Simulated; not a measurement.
# Monolayer of MoTe2, 75 atoms, part 3 of 3

PAW.

## 4. Single point with r²SCAN

Contents of in.yaml:

```yaml
crystal:
  lattice:
    - [17.454595, 0.000000, 0.000000]
    - [-8.727298, 15.116123, 0.000000]
    - [0.000000, 0.000000, 18.000000]
  atoms:
    - { symbol: Mo, position: [0.066667, 0.133333, 0.500000] }
    - { symbol: Mo, position: [0.066667, 0.333333, 0.500000] }
    - { symbol: Mo, position: [0.066667, 0.533333, 0.500000] }
    - { symbol: Mo, position: [0.066667, 0.733333, 0.500000] }
    - { symbol: Mo, position: [0.066667, 0.933333, 0.500000] }
    - { symbol: Mo, position: [0.266667, 0.133333, 0.500000] }
    - { symbol: Mo, position: [0.266667, 0.333333, 0.500000] }
    - { symbol: Mo, position: [0.266667, 0.533333, 0.500000] }
    - { symbol: Mo, position: [0.266667, 0.733333, 0.500000] }
    - { symbol: Mo, position: [0.266667, 0.933333, 0.500000] }
    - { symbol: Mo, position: [0.466667, 0.133333, 0.500000] }
    - { symbol: Mo, position: [0.466667, 0.333333, 0.500000] }
    - { symbol: Mo, position: [0.466667, 0.533333, 0.500000] }
    - { symbol: Mo, position: [0.466667, 0.733333, 0.500000] }
    - { symbol: Mo, position: [0.466667, 0.933333, 0.500000] }
    - { symbol: Mo, position: [0.666667, 0.133333, 0.500000] }
    - { symbol: Mo, position: [0.666667, 0.333333, 0.500000] }
    - { symbol: Mo, position: [0.666667, 0.533333, 0.500000] }
    - { symbol: Mo, position: [0.666667, 0.733333, 0.500000] }
    - { symbol: Mo, position: [0.666667, 0.933333, 0.500000] }
    - { symbol: Mo, position: [0.866667, 0.133333, 0.500000] }
    - { symbol: Mo, position: [0.866667, 0.333333, 0.500000] }
    - { symbol: Mo, position: [0.866667, 0.533333, 0.500000] }
    - { symbol: Mo, position: [0.866667, 0.733333, 0.500000] }
    - { symbol: Mo, position: [0.866667, 0.933333, 0.500000] }
    - { symbol: Te, position: [0.133333, 0.066667, 0.600186] }
    - { symbol: Te, position: [0.133333, 0.266667, 0.600186] }
    - { symbol: Te, position: [0.133333, 0.466667, 0.600186] }
    - { symbol: Te, position: [0.133333, 0.666667, 0.600186] }
    - { symbol: Te, position: [0.133333, 0.866667, 0.600186] }
    - { symbol: Te, position: [0.333333, 0.066667, 0.600186] }
    - { symbol: Te, position: [0.333333, 0.266667, 0.600186] }
    - { symbol: Te, position: [0.333333, 0.466667, 0.600186] }
    - { symbol: Te, position: [0.333333, 0.666667, 0.600186] }
    - { symbol: Te, position: [0.333333, 0.866667, 0.600186] }
    - { symbol: Te, position: [0.533333, 0.066667, 0.600186] }
    - { symbol: Te, position: [0.533333, 0.266667, 0.600186] }
    - { symbol: Te, position: [0.533333, 0.466667, 0.600186] }
    - { symbol: Te, position: [0.533333, 0.666667, 0.600186] }
    - { symbol: Te, position: [0.533333, 0.866667, 0.600186] }
    - { symbol: Te, position: [0.733333, 0.066667, 0.600186] }
    - { symbol: Te, position: [0.733333, 0.266667, 0.600186] }
    - { symbol: Te, position: [0.733333, 0.466667, 0.600186] }
    - { symbol: Te, position: [0.733333, 0.666667, 0.600186] }
    - { symbol: Te, position: [0.733333, 0.866667, 0.600186] }
    - { symbol: Te, position: [0.933333, 0.066667, 0.600186] }
    - { symbol: Te, position: [0.933333, 0.266667, 0.600186] }
    - { symbol: Te, position: [0.933333, 0.466667, 0.600186] }
    - { symbol: Te, position: [0.933333, 0.666667, 0.600186] }
    - { symbol: Te, position: [0.933333, 0.866667, 0.600186] }
    - { symbol: Te, position: [0.133333, 0.066667, 0.399814] }
    - { symbol: Te, position: [0.133333, 0.266667, 0.399814] }
    - { symbol: Te, position: [0.133333, 0.466667, 0.399814] }
    - { symbol: Te, position: [0.133333, 0.666667, 0.399814] }
    - { symbol: Te, position: [0.133333, 0.866667, 0.399814] }
    - { symbol: Te, position: [0.333333, 0.066667, 0.399814] }
    - { symbol: Te, position: [0.333333, 0.266667, 0.399814] }
    - { symbol: Te, position: [0.333333, 0.466667, 0.399814] }
    - { symbol: Te, position: [0.333333, 0.666667, 0.399814] }
    - { symbol: Te, position: [0.333333, 0.866667, 0.399814] }
    - { symbol: Te, position: [0.533333, 0.066667, 0.399814] }
    - { symbol: Te, position: [0.533333, 0.266667, 0.399814] }
    - { symbol: Te, position: [0.533333, 0.466667, 0.399814] }
    - { symbol: Te, position: [0.533333, 0.666667, 0.399814] }
    - { symbol: Te, position: [0.533333, 0.866667, 0.399814] }
    - { symbol: Te, position: [0.733333, 0.066667, 0.399814] }
    - { symbol: Te, position: [0.733333, 0.266667, 0.399814] }
    - { symbol: Te, position: [0.733333, 0.466667, 0.399814] }
    - { symbol: Te, position: [0.733333, 0.666667, 0.399814] }
    - { symbol: Te, position: [0.733333, 0.866667, 0.399814] }
    - { symbol: Te, position: [0.933333, 0.066667, 0.399814] }
    - { symbol: Te, position: [0.933333, 0.266667, 0.399814] }
    - { symbol: Te, position: [0.933333, 0.466667, 0.399814] }
    - { symbol: Te, position: [0.933333, 0.666667, 0.399814] }
    - { symbol: Te, position: [0.933333, 0.866667, 0.399814] }
kpoints:
  mp_grid: { grid: [1, 1, 1] }
hamiltonian:
  xc: r2scan
scf:
  occupations: { method: fermi_dirac, width: 0.01 }
output:
  forces: true
  eigenvalues: true
  populations: true
  eigenstates: { kpoints: [[0, 0, 0]], e_range: [-6.0, 6.0], localisation: true }
```

The log of the run:

```text
Pseudopotentials: kind: paw
Functional definition: r2SCAN
  parameter k0 = 0.174
  parameter k1 = 0.065
  parameter a1 = 4.9479
  exchange = r2scan_x(k0 = k0, k1 = k1, a1 = a1)
  correlation = r2scan_c
Crystal: 75 atoms, lattice volume = 4749.224 Å³
Basis set: ecut = 500 eV, 120557 PW (Γ), exchange–correlation on 512×512×540 points (64 copies of the dense FFT grid, shifted against one another)
Bands: 690, of which v1, the nominal top of the filled ones, is band 575 counted from 1 (574 counted from 0)
Symmetry: 300 space group operations
Space group: P-6m2 (ITA 187), of the structure as read, at distance tolerance 1.7e-4 Å
k-points: 1
Non-local potential: Mo, projectors of the file, l = 0: 3, l = 1: 2, l = 2: 2, l = 3: 1
Non-local potential: Te, projectors of the file, l = 0: 2, l = 1: 2, l = 2: 2, l = 3: 2
PAW form: soft (Blöchl's): semilocal exchange-correlation on the pseudo side does not see the compensation charge
PAW frozen core: Mo, regenerated for the run's functional (the file was generated under x = pbe(κ = 0.804, μ = 0.2195149727645171), c = pbe(β = 0.06672455060314922))
PAW frozen core: Te, regenerated for the run's functional (the file was generated under x = pbe(κ = 0.804, μ = 0.2195149727645171), c = pbe(β = 0.06672455060314922))
PAW one-centre angular grid: Mo, 590 points (default); XC on 160 Gauss nodes
PAW one-centre angular grid: Te, 590 points (default); XC on 160 Gauss nodes
Initial density: superposition of atomic densities (neutral atoms: chi_scale 0, normalization atom), corrected by the library's trained network
Initial wavefunctions: pseudopotential atomic-orbital guess
Functional: x = r2scan, c = r2scan; τ floored in thin density (d = 2e-4 eV/Å³)
SCF iter   1: F=—  HF=-473950.455422 eV  |F-HF|=—  |Δ(HF+E_count)|=         —  Δρ=5.08e-3  dr2=1.89e0  dr2_τ=4.73e-1  ethr=1.77e-3  ⟨swp⟩=8.0  Hψ=2821  notcnv=0  defer=12
preconditioner: auto → Resta (q_TF=auto, 2.154 Å⁻¹)  ε∞=3.3  [insulator: Δε(μ)=1.491 eV  Ē_g=7.577 eV  σ=0.010 eV  W_gap=1.00  n_scr=786 (ndim 8)  ℏωp=11.4 eV  f_vac=0.591  D(μ)=0.00/eV (n_scr^D=0)  ε∞_Penn≈3.3  vacuum switching on, ρ_ref=4.2e-3 e/Å³]
SCF iter   2: F=—  HF=-473951.351443 eV  |F-HF|=—  |Δ(HF+E_count)|=   8.96e-1  Δρ=3.96e-3  dr2=1.80e0  dr2_τ=2.01e-1  ethr=1.65e-4  ⟨swp⟩=3.0  Hψ=1118  notcnv=0  defer=103
SCF iter   3: F=—  HF=-473951.197179 eV  |F-HF|=—  |Δ(HF+E_count)|=   1.54e-1  Δρ=1.96e-3  dr2=7.02e-2  dr2_τ=4.59e-3  ethr=1.56e-4  ⟨swp⟩=2.0  Hψ=774  notcnv=0  defer=103
SCF iter   4: F=—  HF=-473951.311542 eV  |F-HF|=—  |Δ(HF+E_count)|=   1.14e-1  Δρ=2.11e-4  dr2=4.38e-3  dr2_τ=2.37e-4  ethr=6.11e-6  ⟨swp⟩=3.0  Hψ=1025  notcnv=0  defer=103
SCF iter   5: F=—  HF=-473951.303775 eV  |F-HF|=—  |Δ(HF+E_count)|=   7.77e-3  Δρ=5.45e-5  dr2=1.68e-4  dr2_τ=5.64e-6  ethr=3.81e-7  ⟨swp⟩=3.0  Hψ=1235  notcnv=0  defer=103
SCF iter   6: F=—  HF=-473951.307982 eV  |F-HF|=—  |Δ(HF+E_count)|=   4.21e-3  Δρ=1.57e-5  dr2=2.17e-5  dr2_τ=8.19e-7  ethr=1.46e-8  ⟨swp⟩=3.0  Hψ=1465  notcnv=0  defer=103
SCF iter   7: F=—  HF=-473951.308000 eV  |F-HF|=—  |Δ(HF+E_count)|=   1.80e-5  Δρ=5.36e-6  dr2=2.09e-6  dr2_τ=1.57e-7  ethr=1.89e-9  ⟨swp⟩=3.0  Hψ=1137  notcnv=0  defer=103
SCF iter   8: F=—  HF=-473951.308005 eV  |F-HF|=—  |Δ(HF+E_count)|=   5.14e-6  Δρ=2.14e-6  dr2=3.41e-7  dr2_τ=2.39e-8  ethr=1.81e-10  ⟨swp⟩=4.0  Hψ=1428  notcnv=0  defer=103
SCF iter   9: F=-473951.308006 eV  HF=-473951.308006 eV  |F-HF|=2.35e-8  |Δ(HF+E_count)|=   6.36e-7  Δρ=7.49e-7  dr2=2.58e-8  dr2_τ=2.38e-9  ethr=8.70e-12  ⟨swp⟩=16.0  Hψ=3844  notcnv=0
SCF 1 converged in 9 iterations: F = -473951.308006 eV  dr2 = 2.58e-8
NSCF: frozen V_eff on 1 k-points
SCF converged after 9 iterations
Free energy (F): -473951.308006 eV
Harris-Foulkes:  -473951.308006 eV  (|F-HF|=2.35e-8)
Internal energy: -473951.308006 eV  (E = F + TS)
E sigma→0 (E₀):  -473951.308006 eV
Fermi energy:    2.400280 eV
--- Per-component energies (eV) ---
  E_band       = -27221.919409
  E_kinetic    = 20099.557084
  E_local      = -732157.524611  (includes V_loc(G=0)·N_el)
  E_nonlocal   = -11917.744604
  E_hartree    = 365615.414671
  E_xc         = -10242.070258
  E_vxc        = -12021.018002  (∫ρ·V_xc dr)
  E_paw        = -314782.317927  (= ΣΔE_a)
  E_vpaw       = -23225.988991  (= ΣTr[D̂ρ^β])
  E_aug_tail   = -0.001820  (compensation charges beyond the density's cutoff)
  E_vtau       = 770.057027  (kinetic-family band-sum trace: ∫τ·v_τ [+ j·A + Jᵃ·Aᵃ] dr)
  E_ewald      = 209424.666776
  E_core_change = 8.712682  (= ΣΔE_core)
  E_smearing   = -0.000000  (= −TS)
  E_closure    = -0.000000  (closes the sum)
  Σ components = -473951.308006   (vs F -473951.308006, Δ=0.00e0)
--- Forces (eV/Å), atoms counted from 1 ---
  atom   1  Mo     0.00000000     0.00000000    -0.00000000
  atom   2  Mo    -0.00000000     0.00000000    -0.00000000
  atom   3  Mo     0.00000000     0.00000000     0.00000000
  atom   4  Mo     0.00000000     0.00000000     0.00000000
  atom   5  Mo    -0.00000000     0.00000000     0.00000000
  atom   6  Mo     0.00000000     0.00000000    -0.00000000
  atom   7  Mo     0.00000000     0.00000000    -0.00000000
  atom   8  Mo     0.00000000     0.00000000    -0.00000000
  atom   9  Mo    -0.00000000    -0.00000000    -0.00000000
  atom  10  Mo    -0.00000000     0.00000000    -0.00000000
  atom  11  Mo     0.00000000    -0.00000000    -0.00000000
  atom  12  Mo     0.00000000     0.00000000    -0.00000000
  atom  13  Mo    -0.00000000    -0.00000000    -0.00000000
  atom  14  Mo     0.00000000     0.00000000    -0.00000000
  atom  15  Mo     0.00000000     0.00000000    -0.00000000
  atom  16  Mo     0.00000000     0.00000000     0.00000000
  atom  17  Mo    -0.00000000     0.00000000     0.00000000
  atom  18  Mo     0.00000000     0.00000000    -0.00000000
  atom  19  Mo    -0.00000000     0.00000000     0.00000000
  atom  20  Mo     0.00000000     0.00000000     0.00000000
  atom  21  Mo     0.00000000     0.00000000    -0.00000000
  atom  22  Mo     0.00000000     0.00000000     0.00000000
  atom  23  Mo     0.00000000     0.00000000    -0.00000000
  atom  24  Mo    -0.00000000     0.00000000     0.00000000
  atom  25  Mo     0.00000000     0.00000000     0.00000000
  atom  26  Te     0.00000000     0.00000000     0.16736669
  atom  27  Te     0.00000000     0.00000000     0.16736669
  atom  28  Te     0.00000000     0.00000000     0.16736669
  atom  29  Te     0.00000000     0.00000000     0.16736669
  atom  30  Te     0.00000000     0.00000000     0.16736669
  atom  31  Te     0.00000000     0.00000000     0.16736669
  atom  32  Te     0.00000000     0.00000000     0.16736669
  atom  33  Te     0.00000000     0.00000000     0.16736669
  atom  34  Te     0.00000000     0.00000000     0.16736669
  atom  35  Te     0.00000000     0.00000000     0.16736669
  atom  36  Te     0.00000000     0.00000000     0.16736669
  atom  37  Te     0.00000000     0.00000000     0.16736669
  atom  38  Te     0.00000000     0.00000000     0.16736669
  atom  39  Te     0.00000000     0.00000000     0.16736669
  atom  40  Te     0.00000000     0.00000000     0.16736669
  atom  41  Te     0.00000000     0.00000000     0.16736669
  atom  42  Te     0.00000000     0.00000000     0.16736669
  atom  43  Te     0.00000000     0.00000000     0.16736669
  atom  44  Te     0.00000000     0.00000000     0.16736669
  atom  45  Te     0.00000000     0.00000000     0.16736669
  atom  46  Te     0.00000000     0.00000000     0.16736669
  atom  47  Te     0.00000000     0.00000000     0.16736669
  atom  48  Te     0.00000000     0.00000000     0.16736669
  atom  49  Te     0.00000000     0.00000000     0.16736669
  atom  50  Te     0.00000000     0.00000000     0.16736669
  atom  51  Te     0.00000000     0.00000000    -0.16736669
  atom  52  Te     0.00000000     0.00000000    -0.16736669
  atom  53  Te     0.00000000     0.00000000    -0.16736669
  atom  54  Te     0.00000000     0.00000000    -0.16736669
  atom  55  Te     0.00000000     0.00000000    -0.16736669
  atom  56  Te     0.00000000     0.00000000    -0.16736669
  atom  57  Te     0.00000000     0.00000000    -0.16736669
  atom  58  Te     0.00000000     0.00000000    -0.16736669
  atom  59  Te     0.00000000     0.00000000    -0.16736669
  atom  60  Te     0.00000000     0.00000000    -0.16736669
  atom  61  Te     0.00000000     0.00000000    -0.16736669
  atom  62  Te     0.00000000     0.00000000    -0.16736669
  atom  63  Te     0.00000000     0.00000000    -0.16736669
  atom  64  Te     0.00000000     0.00000000    -0.16736669
  atom  65  Te     0.00000000     0.00000000    -0.16736669
  atom  66  Te     0.00000000     0.00000000    -0.16736669
  atom  67  Te     0.00000000     0.00000000    -0.16736669
  atom  68  Te     0.00000000     0.00000000    -0.16736669
  atom  69  Te     0.00000000     0.00000000    -0.16736669
  atom  70  Te     0.00000000     0.00000000    -0.16736669
  atom  71  Te     0.00000000     0.00000000    -0.16736669
  atom  72  Te     0.00000000     0.00000000    -0.16736669
  atom  73  Te     0.00000000     0.00000000    -0.16736669
  atom  74  Te     0.00000000     0.00000000    -0.16736669
  atom  75  Te     0.00000000     0.00000000    -0.16736669
  max |Σ_I F_I| component: 2.05e-15 eV/Å
--- Band table (eV) ---
  k-point 0: bands = [... 563 lower levels ..., "1.3514", "1.3514", "1.3514", "1.3514", "1.3514", "1.3514", "1.6364", "1.6364", "1.6364", "1.6364", "1.6364", "1.6364", "3.1642", "3.1642", "3.1642", "3.1642", "3.1642", "3.1642", "3.3184", "3.3184", "3.3184", "3.3184", "3.3184", "3.3184", ... 103 higher levels ...]
--- Löwdin populations: 75 sites ---
  site symbol       q [e]
     0     Mo     14.0428
     1     Mo     14.0428
     2     Mo     14.0428
     3     Mo     14.0428
     4     Mo     14.0428
     5     Mo     14.0428
     6     Mo     14.0428
     7     Mo     14.0428
     8     Mo     14.0428
     9     Mo     14.0428
    10     Mo     14.0428
    11     Mo     14.0428
    12     Mo     14.0428
    13     Mo     14.0428
    14     Mo     14.0428
    15     Mo     14.0428
    16     Mo     14.0428
    17     Mo     14.0428
    18     Mo     14.0428
    19     Mo     14.0428
    20     Mo     14.0428
    21     Mo     14.0428
    22     Mo     14.0428
    23     Mo     14.0428
    24     Mo     14.0428
    25     Te     15.8773
    26     Te     15.8773
    27     Te     15.8773
    28     Te     15.8773
    29     Te     15.8773
    30     Te     15.8773
    31     Te     15.8773
    32     Te     15.8773
    33     Te     15.8773
    34     Te     15.8773
    35     Te     15.8773
    36     Te     15.8773
    37     Te     15.8773
    38     Te     15.8773
    39     Te     15.8773
    40     Te     15.8773
    41     Te     15.8773
    42     Te     15.8773
    43     Te     15.8773
    44     Te     15.8773
    45     Te     15.8773
    46     Te     15.8773
    47     Te     15.8773
    48     Te     15.8773
    49     Te     15.8773
    50     Te     15.8773
    51     Te     15.8773
    52     Te     15.8773
    53     Te     15.8773
    54     Te     15.8773
    55     Te     15.8773
    56     Te     15.8773
    57     Te     15.8773
    58     Te     15.8773
    59     Te     15.8773
    60     Te     15.8773
    61     Te     15.8773
    62     Te     15.8773
    63     Te     15.8773
    64     Te     15.8773
    65     Te     15.8773
    66     Te     15.8773
    67     Te     15.8773
    68     Te     15.8773
    69     Te     15.8773
    70     Te     15.8773
    71     Te     15.8773
    72     Te     15.8773
    73     Te     15.8773
    74     Te     15.8773
  spilling = 0.004402 (of n_electrons = 1150.000000)
```

It took 18 s on 1 × data-centre GPU with 8 threads, shared host; peak host memory 10 GiB.

Top filled level 1.636 eV, lowest empty level 3.164 eV: 1.53 eV apart at the Γ point alone.

The states next to the gap (eigenstates.tsv), from the top filled level:

| level (eV) | spin | filling | atoms sharing it | main element | its share | largest atom |
| --- | --- | --- | --- | --- | --- | --- |
| 0.00 | both | 2.00 | 33.0 | Mo | 0.72 | – |
| 0.00 | both | 2.00 | 33.5 | Mo | 0.72 | – |
| 0.00 | both | 2.00 | 33.9 | Mo | 0.72 | – |
| 0.00 | both | 2.00 | 35.1 | Mo | 0.72 | – |
| 0.00 | both | 2.00 | 35.3 | Mo | 0.72 | – |
| 0.00 | both | 2.00 | 35.6 | Mo | 0.72 | – |
| 1.53 | both | 0.00 | 44.0 | Mo | 0.60 | – |
| 1.53 | both | 0.00 | 45.1 | Mo | 0.60 | – |

The top filled level lies 5.15 eV and the lowest empty level 3.62 eV below the vacuum level.

## 5. Results

What follows sums up all 3 parts.

```
 level           time  top filled to lowest empty (eV)  top filled below vacuum (eV)  energy (eV/atom)  pressure (GPa)
PBEsol     11 s (GPU)                             1.41                          5.07        -6233.7564            0.03
 HSE06  4.2 min (GPU)                             1.88                          5.36        -6309.1874               -
r²SCAN     18 s (GPU)                             1.53                          5.15        -6319.3508               -
```

**Reading.** At the same k points, PBEsol gives a spacing 0.47 eV smaller and r²SCAN gives a spacing 0.35 eV smaller than the 1.88 eV of HSE06. The HSE06 single point took about 23 times as long as the PBEsol one on the same kind of device. No spin–orbit coupling is included; with elements this heavy it would shift the edges. With one k point the spacing samples only the states that fold onto it, so it can exceed the gap over the zone.
